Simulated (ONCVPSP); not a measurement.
# An ONCV potential for magnesium, from input to tests

Aim: build the potential from the settings below, then test how well it stands in for the atom: other configurations, scattering, ghost states and the plane-wave cutoff that it needs.

The numbers are computed with ONCVPSP 4.0.1.1 (patched build) (LDA (Perdew-Wang 92), scalar-relativistic, spin-unpolarised reference atom).

### Step 1. The atom and the settings

The settings as typed:

| Item | Value |
| --- | --- |
| element | magnesium (Mg, Z = 12) |
| type | optimised norm-conserving Vanderbilt (ONCV) |
| frozen core | [He] |
| valence charge | 10 |
| reference configuration | 2s2 2p6 3s2 |
| partial waves | 2s+3s: rc 1.00 bohr, ncon 4, nbas 8, qcut 10.4 1/bohr, 2 projectors; 2p: rc 1.15 bohr, ncon 4, nbas 7, qcut 9.4 1/bohr, 3 projectors, debl 3.1 Ha; d scattering state at 0.19 Ha: rc 1.10 bohr, ncon 4, nbas 8, qcut 9.5 1/bohr, 2 projectors, debl 1.3 Ha |
| local potential | polynomial inside 0.85 bohr (lpopt 4, dvloc0 1 Ha) |
| core correction | Teter function, fcfact 2.25, rcfact 1.45 |

The nodes and maxima of the atom's own shells, from an earlier all-electron run, set the scale for the radii.

All-electron outer shells of the reference configuration (LDA (PZ), scalar-relativistic, ld1.x):

```tsv
shell	level (eV)	outermost node (bohr)	outermost maximum (bohr)
1s	-1253.43	–	0.09
2s	-79.28	0.18	0.55
2p	-46.72	–	0.48
3s	-4.79	0.90	2.53
3p	-1.38	0.96	3.50
```

### Step 2. Generating the potential

Input file Mg.dat:

```
# ATOM AND REFERENCE CONFIGURATION
# atsym  z   nc   nv     iexc    psfile
  Mg 12.00    1    3  -001012      upf
#
#   n    l    f
    1    0    2.00
    2    0    2.00
    2    1    6.00
    3    0    2.00
#
# PSEUDOPOTENTIAL AND OPTIMIZATION
# lmax
    2
#
#   l,   rc,      ep,       ncon, nbas, qcut
    0    1.00    0.00    4    8   10.40
    1    1.15    0.00    4    7    9.40
    2    1.10    0.19    4    8    9.50
#
# LOCAL POTENTIAL
# lloc, lpopt,  rc(5),   dvloc0
    4    4    0.85    1.00
#
# VANDERBILT-KLEINMAN-BYLANDER PROJECTORs
# l, nproj, debl
    0    2    4.00
    1    3    3.10
    2    2    1.30
#
# MODEL CORE CHARGE
# icmod, fcfact, rcfact
    3    2.25    1.45
#
# LOG DERIVATIVE ANALYSIS
# epsh1, epsh2, depsh
   -4.00    5.00    0.02
#
# OUTPUT GRID
# rlmax, drl
    6.00    0.01
#
# TEST CONFIGURATIONS
# ncnf
    4
# nvcnf
#   n    l    f
    3
    2    0    2.00
    2    1    6.00
    3    0    1.00
#
    3
    2    0    2.00
    2    1    6.00
    3    0    0.00
#
    3
    2    0    2.00
    2    1    6.00
    3    0    1.50
#
    4
    2    0    2.00
    2    1    6.00
    3    0    0.00
    3    1    2.00
#
```

Command:

```console
oncvpsp.x < Mg.dat > Mg.out
```

Output in Mg.out (without the consistency checks and plot data):

```text
ONCVPSP  (Optimized Norm-Conservinng Vanderbilt PSeudopotential)
scalar-relativistic version 4.0.1.1, modified

#   n    l    f        energy (Ha)
    1    0    2.00    -4.6062488E+01
    2    0    2.00    -2.9141095E+00
    2    1    6.00    -1.7171481E+00
    3    0    2.00    -1.7573143E-01

Reference configufation results
  iterations    25
  all-electron total energy (Ha)   -1.99456229D+02

Begin loop to  construct optimized pseudo wave functions
and semi-local pseudopoentials for all angular momenta

Calculating optimized projector #   1

 for l=   0

    Fraction of norm inside rc  0.847577
    Optimizing pswf for qcut=  10.41 a_B^-1,  ecut=  54.18 Ha
    Residual kinetic energy error=  1.46D-05 Ha

    Energy error per electron        Cutoff
         Ha          eV             Ha
         0.01000     0.27211       14.58
         0.00100     0.02721       32.62
         0.00010     0.00272       45.43
         0.00001     0.00027       68.08

Calculating optimized projector #   2

 for l=   0

    Fraction of norm inside rc  0.023998
    Optimizing pswf for qcut=  10.41 a_B^-1,  ecut=  54.18 Ha
    Residual kinetic energy error=  3.66D-06 Ha

    Energy error per electron        Cutoff
         Ha          eV             Ha
         0.01000     0.27211        9.31
         0.00100     0.02721       14.66
         0.00010     0.00272       37.04
         0.00001     0.00027       49.50

   Wellstate for l =  1  n =  4
     eigenvalue =   1.3829
     asymptotic potential =   1.8829
     half-point radius =  3.4817

   Wellstate for l =  1  n =  5
     eigenvalue =   4.4829
     asymptotic potential =   4.9829
     half-point radius =  2.7865

Calculating optimized projector #   1

 for l=   1

    Fraction of norm inside rc  0.890946
    Optimizing pswf for qcut=   9.40 a_B^-1,  ecut=  44.16 Ha
    Residual kinetic energy error=  2.05D-03 Ha

    Energy error per electron        Cutoff
         Ha          eV             Ha
         0.01000     0.27211       38.24
         0.00100     0.02721       61.13
         0.00010     0.00272      111.87
         0.00001     0.00027      158.23

Calculating optimized projector #   2

 for l=   1

    Fraction of norm inside rc  0.054318
    Optimizing pswf for qcut=   9.40 a_B^-1,  ecut=  44.16 Ha
    Residual kinetic energy error=  1.54D-03 Ha

    Energy error per electron        Cutoff
         Ha          eV             Ha
         0.01000     0.27211       35.61
         0.00100     0.02721       46.61
         0.00010     0.00272      118.31
         0.00001     0.00027      147.66

Calculating optimized projector #   3

 for l=   1

    Fraction of norm inside rc  0.077749
    Optimizing pswf for qcut=   9.40 a_B^-1,  ecut=  44.16 Ha
    Residual kinetic energy error=  6.13D-03 Ha

    Energy error per electron        Cutoff
         Ha          eV             Ha
         0.01000     0.27211       41.76
         0.00100     0.02721       52.84
         0.00010     0.00272       96.39
         0.00001     0.00027      193.17

   Wellstate for l =  2  n =  3
     eigenvalue =   0.1900
     asymptotic potential =   0.6900
     half-point radius =  7.7702

   Wellstate for l =  2  n =  4
     eigenvalue =   1.4900
     asymptotic potential =   1.9900
     half-point radius =  3.7221

Calculating optimized projector #   1

 for l=   2

    Fraction of norm inside rc  0.003065
    Optimizing pswf for qcut=   9.52 a_B^-1,  ecut=  45.28 Ha
    Residual kinetic energy error=  7.28D-07 Ha

    Energy error per electron        Cutoff
         Ha          eV             Ha
         0.01000     0.27211        2.11
         0.00100     0.02721        8.61
         0.00010     0.00272       20.98
         0.00001     0.00027       33.28

Calculating optimized projector #   2

 for l=   2

    Fraction of norm inside rc  0.055564
    Optimizing pswf for qcut=   9.52 a_B^-1,  ecut=  45.28 Ha
    Residual kinetic energy error=  2.59D-05 Ha

    Energy error per electron        Cutoff
         Ha          eV             Ha
         0.01000     0.27211       14.56
         0.00100     0.02721       28.07
         0.00010     0.00272       39.55
         0.00001     0.00027       49.87

Construct Vanderbilt / Kleinmman-Bylander projectors

B matrix Hermiticity error, ll=   0
   1   2    1.6082E-04

  Orthonormal projector coefficients  3.3935E+00 -6.2294E-01

B matrix Hermiticity error, ll=   1
   1   2   -2.1408E-04
   1   3    3.7089E-04
   2   3    9.7607E-05

  Orthonormal projector coefficients -3.0279E+01 -1.0001E+01 -3.5585E+00

B matrix Hermiticity error, ll=   2
   1   2    2.8520E-06

  Orthonormal projector coefficients -6.9484E+00 -1.5303E+00

Model core correction analysis
  based on d2Exc/dn_idn_j

d2excae - all-electron derivatives

   -6.685149D-02   -6.141893D-02   -3.279487D-03
   -6.141959D-02   -6.413569D-02   -3.891284D-03
   -3.279372D-03   -3.890864D-03   -3.598408D-02

d2excps - pseudofunction derivatives with no core correction

   -7.032665D-02   -6.447618D-02   -3.623575D-03
   -6.447674D-02   -6.445051D-02   -3.914917D-03
   -3.623610D-03   -3.914501D-03   -3.600548D-02

rms 2nd derivative error    1.859133E-03

rmatch, rhocmatch    0.2408   48.2487

Teter function model core charge with specified parameters

d2excps - pseudofunction derivatives with core correction

   -6.591105D-02   -6.290647D-02   -3.387167D-03
   -6.290643D-02   -6.368073D-02   -3.832608D-03
   -3.387054D-03   -3.832183D-03   -3.599280D-02

rms 2nd derivative error    7.849307E-04

Pseudoatom total energy  -61.317631

Diagnostic tests using Vanderbilt-Kleinman-Bylander pseudopotentials
  1 or more projectors used as specified by nproj input data

   l    rcore       rmatch      e in        delta e   norm test  slope test

   0   1.0059635   1.0365068  -2.9141095  -0.0000064   1.0001324   1.0001401
   0   1.0059635   1.0365068  -0.1757314   0.0000040   1.0000544   1.0000501

   1   1.1543454   1.1893939  -1.7171481  -0.0000075   1.0001188   1.0001313
   1   1.1543454   1.1893939   1.3828520   0.0000313   1.0002214   1.0002214
   1   1.1543454   1.1893939   4.4828520   0.0001070   1.0002817   1.0002817

   2   1.1004035   1.1338141   0.1900000   0.0000252   1.0000657   1.0000657
   2   1.1004035   1.1338141   1.4900000   0.0000453   1.0000954   1.0000954

 Testing for bound ghosts
   n   l    E NL Schr. Eq   E Basis Diag.   E Cutoff

   1   0       -2.914116       -2.913863    259.59
   2   0       -0.175727        0.334450    259.59

   2   1       -1.717156       -1.716894    227.47

 Testing for highly-localized positive-energy ghosts
       l    <radius>/rc     E Basis Diag.   E Cutoff

Test configuration 0

   n   l     f        eae           eps        diff
   1   0  2.0000  -46.06248790
   2   0  2.0000   -2.91410945   -2.91411590   -6.45D-06
   2   1  6.0000   -1.71714805   -1.71715559   -7.54D-06
   3   0  2.0000   -0.17573143   -0.17572740    4.03D-06

    Total energies and differences
      AE_ref= -1.99456229D+02  AE_tst= -1.99456229D+02  dif=  0.00D+00
      PS_ref= -6.13176311D+01  PS_tst= -6.13176311D+01  dif= -6.39D-14
      PSP excitation error=  6.39D-14

Test configuration 1

   n   l     f        eae           eps        diff
   1   0  2.0000  -46.40244118
   2   0  2.0000   -3.24899108   -3.24956190   -5.71D-04
   2   1  6.0000   -2.05151212   -2.05168396   -1.72D-04
   3   0  1.0000   -0.42340313   -0.42341809   -1.50D-05

    Total energies and differences
      AE_ref= -1.99456229D+02  AE_tst= -1.99159742D+02  dif=  2.96D-01
      PS_ref= -6.13176311D+01  PS_tst= -6.10211353D+01  dif=  2.96D-01
      PSP excitation error= -8.83D-06

Test configuration 2

   n   l     f        eae           eps        diff
   1   0  2.0000  -46.81771190
   2   0  2.0000   -3.65502956   -3.65675965   -1.73D-03
   2   1  6.0000   -2.45626538   -2.45693488   -6.70D-04

    Total energies and differences
      AE_ref= -1.99456229D+02  AE_tst= -1.98606909D+02  dif=  8.49D-01
      PS_ref= -6.13176311D+01  PS_tst= -6.04682456D+01  dif=  8.49D-01
      PSP excitation error= -6.54D-05

Test configuration 3

   n   l     f        eae           eps        diff
   1   0  2.0000  -46.22178126
   2   0  2.0000   -3.07142590   -3.07164966   -2.24D-04
   2   1  6.0000   -1.87426267   -1.87432995   -6.73D-05
   3   0  1.5000   -0.29494756   -0.29494805   -4.88D-07

    Total energies and differences
      AE_ref= -1.99456229D+02  AE_tst= -1.99339028D+02  dif=  1.17D-01
      PS_ref= -6.13176311D+01  PS_tst= -6.12004285D+01  dif=  1.17D-01
      PSP excitation error= -1.64D-06

Test configuration 4

   n   l     f        eae           eps        diff
   1   0  2.0000  -46.20750093
   2   0  2.0000   -3.05715536   -3.05858255   -1.43D-03
   2   1  6.0000   -1.85887579   -1.86028615   -1.41D-03
   3   1  2.0000   -0.09910022   -0.09910565   -5.43D-06

    Total energies and differences
      AE_ref= -1.99456229D+02  AE_tst= -1.99189191D+02  dif=  2.67D-01
      PS_ref= -6.13176311D+01  PS_tst= -6.10505836D+01  dif=  2.67D-01
      PSP excitation error= -9.01D-06
```

Run time: 4.7 s. Hardware: 1 thread of Neoverse-V1, shared host.

All-electron and pseudo partial waves u(r) = r·R(r), from the program's wave files:

```csv
r (bohr),2p AE,2p PS,2s AE,2s PS
0.057,0.1247,0.0346,-0.5498,0.1866
0.115,0.3668,0.1356,-0.4142,0.3715
0.172,0.6087,0.2872,-0.0541,0.5435
0.230,0.8148,0.4758,0.3368,0.7042
0.288,0.9677,0.6775,0.6695,0.8459
0.345,1.0679,0.8675,0.9160,0.9632
0.402,1.1252,1.0317,1.0834,1.0555
0.460,1.1481,1.1588,1.1840,1.1220
0.518,1.1435,1.2370,1.2279,1.1603
0.575,1.1193,1.2643,1.2297,1.1714
0.632,1.0813,1.2460,1.2015,1.1588
0.690,1.0330,1.1891,1.1516,1.1249
0.747,0.9796,1.1078,1.0892,1.0749
0.805,0.9218,1.0125,1.0174,1.0114
0.862,0.8637,0.9187,0.9430,0.9412
0.920,0.8047,0.8315,0.8665,0.8661
0.977,0.7478,0.7577,0.7925,0.7924
1.035,0.6918,0.6940,0.7199,0.7199
1.092,0.6391,0.6392,0.6523,0.6523
1.150,0.5882,0.5881,0.5879,0.5878
1.208,0.5402,0.5401,0.5280,0.5280
1.265,0.4959,0.4959,0.4739,0.4738
1.322,0.4546,0.4546,0.4243,0.4242
1.380,0.4155,0.4155,0.3783,0.3782
1.438,0.3793,0.3793,0.3367,0.3366
1.495,0.3465,0.3464,0.2998,0.2997
```

Densities times 4π (e/bohr³); a dash where the program caps the true core:

```csv
r (bohr),pseudo valence,true core,model core
0.057,24.83,–,99.72
0.172,37.77,230.7,49.46
0.288,51.34,16.88,10.64
0.402,53.94,1.367,0.7111
0.518,44.64,0.1098,0.0003432
0.632,30.23,0.009506,0.0009596
0.747,17.39,0.0008267,9.19e-05
0.862,9.206,7.395e-05,1.508e-06
0.977,4.932,6.713e-06,7.484e-06
1.092,2.805,6.284e-07,0
1.208,1.652,1e-07,0
1.322,1.017,0,0
1.438,0.6543,0,0
```

### Step 3. The configuration tests of the same run

Excitation and ionisation energies from 2s2 2p6 3s2, with the error of the potential.

```csv
valence configuration,charge,ΔE all-electron (eV),error AE − PS (meV)
2s2 2p6 3s1,+1,8.068,-0.2
2s2 2p6 3s0,+2,23.111,-1.8
2s2 2p6 3s1.5,+0.5,3.189,0.0
2s2 2p6 3s0 3p2,0,7.266,-0.2
```

### Step 4. Scattering by logarithmic derivatives

Taken from the files of the generation run. The phase is arctan(r·R′/R) of the radial function R, unwrapped, with energies in Ha. A pole is an energy at which the radial function vanishes at the test radius. The pseudo phase is shifted by a multiple of π to meet the all-electron one at the reference energy. Levels narrower than the energy grid can be missing from the poles. The last column is the largest difference on the grid between −0.5 and +0.5 Ha.

| channel | radius (bohr) | reference (Ha) | poles AE | poles PS | window around the reference with phases within 0.05 rad (Ha) | largest difference near zero (rad) |
| --- | --- | --- | --- | --- | --- | --- |
| s | 1.02 | -0.18 | -1.30 | -1.30 | the whole range | 0.000 |
| p | 1.17 | -1.72 | -0.98 | -0.98 | the whole range | 0.000 |
| d | 1.11 | 0.19 | none | none | the whole range | 0.000 |

Phases (rad) along the scan:

```csv
E (Ha),d AE,d PS,p AE,p PS
-3.98,1.188,1.188,0.963,0.963
-3.50,1.164,1.164,0.818,0.818
-3.02,1.135,1.135,0.537,0.537
-2.54,1.101,1.101,-0.070,-0.070
-2.06,1.059,1.059,-0.866,-0.866
-1.58,1.007,1.007,-1.312,-1.312
-1.10,0.941,0.941,-1.533,-1.533
-0.62,0.855,0.855,-1.671,-1.671
-0.14,0.740,0.740,-1.778,-1.778
0.34,0.582,0.582,-1.879,-1.879
0.82,0.366,0.366,-1.988,-1.988
1.30,0.083,0.083,-2.125,-2.125
1.78,-0.242,-0.242,-2.314,-2.314
2.26,-0.551,-0.551,-2.593,-2.593
2.74,-0.800,-0.800,-2.990,-2.990
3.22,-0.985,-0.984,-3.438,-3.438
3.70,-1.119,-1.119,-3.804,-3.804
4.18,-1.220,-1.220,-4.051,-4.051
4.66,-1.297,-1.297,-4.213,-4.213
```

### Step 5. Plane-wave cutoff and ghosts

From the same output: the cutoffs (Ha) at which the residual kinetic energy of the hardest occupied pseudo-wave falls to 1 and 0.1 mHa per electron are 61 Ha and 112 Ha.

The program's own ghost test: no bound ghost flagged; no localised positive-energy state flagged.

Cutoff (Ha) at which the first wave of each channel reaches a given error (Ha per electron):

```csv
error,s,p,d
1.0e-02,14.6,38.2,2.1
3.2e-03,17.5,42.6,4.5
1.0e-03,32.6,61.1,8.6
3.2e-04,40.0,100.1,14.3
1.0e-04,45.4,111.9,21.0
3.2e-05,50.3,123.1,27.5
1.0e-05,68.1,158.2,33.3
```

### Step 6. Summary of results

| quantity | value |
| --- | --- |
| cutoffs for 1 and 0.1 mHa per electron, occupied waves | 61 Ha and 112 Ha |
| bound ghosts | none found |
| GHOST(+) flags | none at low energy |
| largest test error (AE − PS) | -1.8 meV, for 2s2 2p6 3s0 |
| largest phase difference near zero energy, channels read | 0.000 rad |
| rms error of d²Exc/dn², without and with the model core | 1.86 and 0.78 mHa |

In words: The worst unpolarised test, 2s2 2p6 3s0, is off by 1.8 meV on 23.1 eV; by total energies transferability rates as very good. By its cutoff, 61 Ha for the looser tolerance, it is hard. At the looser tolerance the 2p wave is the slowest; 2s needs 33 Ha. No bound ghost shows below the valence levels. Near zero energy the phases of the channels with partial waves agree within 0.001 rad. These are tests on the free atom; a crystal test is still owed.
